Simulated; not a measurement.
# CH₇ClGeSi, SMILES C[SiH2][GeH2][Cl]: vertical energies of changing the electron count

Program: an electronic-structure code, Python API.

Run as a notebook:

**Cell 1**
```python
import dft
```

**Cell 2**
```python
def energy_of(molecule, charge=0, unpaired=0):
    calc = molecule.calculation().basis(gaussian="def2-SVPD").correlation("mp2")
    if charge:
        calc = calc.charge(charge)
    if unpaired:
        calc = calc.spin("collinear", total=unpaired)
    report = calc.run(threads=1).report
    if report["published_state_doubts"]:
        print("  doubts:", report["published_state_doubts"])
    return report["free_energy_ev"]
```

**Cell 3**
```python
geometry = (
    dft.Crystal.molecule()
    .atom("C", (-0.878, 1.3664, 0.1412))
    .atom("Si", (-0.278, -0.1823, 0.854))
    .atom("Ge", (1.113, -1.1821, -0.6826))
    .atom("Cl", (0.1413, -1.5495, -2.5114))
    .atom("H", (-0.076, 2.0833, -0.1108))
    .atom("H", (-1.6092, 1.9125, 0.8553))
    .atom("H", (-1.4519, 1.1925, -0.8031))
    .atom("H", (-1.3596, -1.0648, 1.1382))
    .atom("H", (0.4646, 0.1275, 2.137))
    .atom("H", (2.3434, -0.2381, -0.9314))
    .atom("H", (1.6559, -2.5224, -0.0657))
)
```

**Cell 4**
```python
# delta-SCF style differences, no relaxation
parent = energy_of(geometry, 0, 0)
cation = energy_of(geometry, 1, 1)
print(f"E(N)   = {parent:.5f} eV")
print(f"E(N-1) = {cation:.5f} eV  (1 unpaired)")
print(f"vertical ionisation energy {cation - parent:.3f} eV")
anion = energy_of(geometry, -1, 1)
print(f"E(N+1) = {anion:.5f} eV  (1 unpaired)")
print(f"vertical electron affinity {parent - anion:.3f} eV" + ("" if anion < parent else " (unbound in this basis)"))
print(f"fundamental gap IP - EA = {cation + anion - 2 * parent:.3f} eV")
```
Output:
```text
E(N)   = -77985.31641 eV
E(N-1) = -77975.29549 eV  (1 unpaired)
vertical ionisation energy 10.021 eV
E(N+1) = -77984.22408 eV  (1 unpaired)
vertical electron affinity -1.092 eV (unbound in this basis)
fundamental gap IP - EA = 11.113 eV
```

At this unrelaxed geometry removing an electron costs 10.02 eV and an added one is unbound in this basis (by 1.09 eV).

What to keep in mind:
- Total energies depend on the basis set; only differences at equal settings carry meaning.
- The geometry is a force-field or estimated start, not a minimum of this method, and the basis set is short of its limit. All parts are taken at fixed geometry, without zero-point energy. At an unrelaxed start these energies can be a whole eV from those at the minimum, and a small affinity can change sign.
- A negative electron affinity means that the anion is unbound here; its size hangs on the basis and tends to about zero as the basis grows, and so does its part in any gap built on it.
- It ran for 110 s on 1 thread of Arm Neoverse V2, on a shared host, peak memory 0.72 GiB.
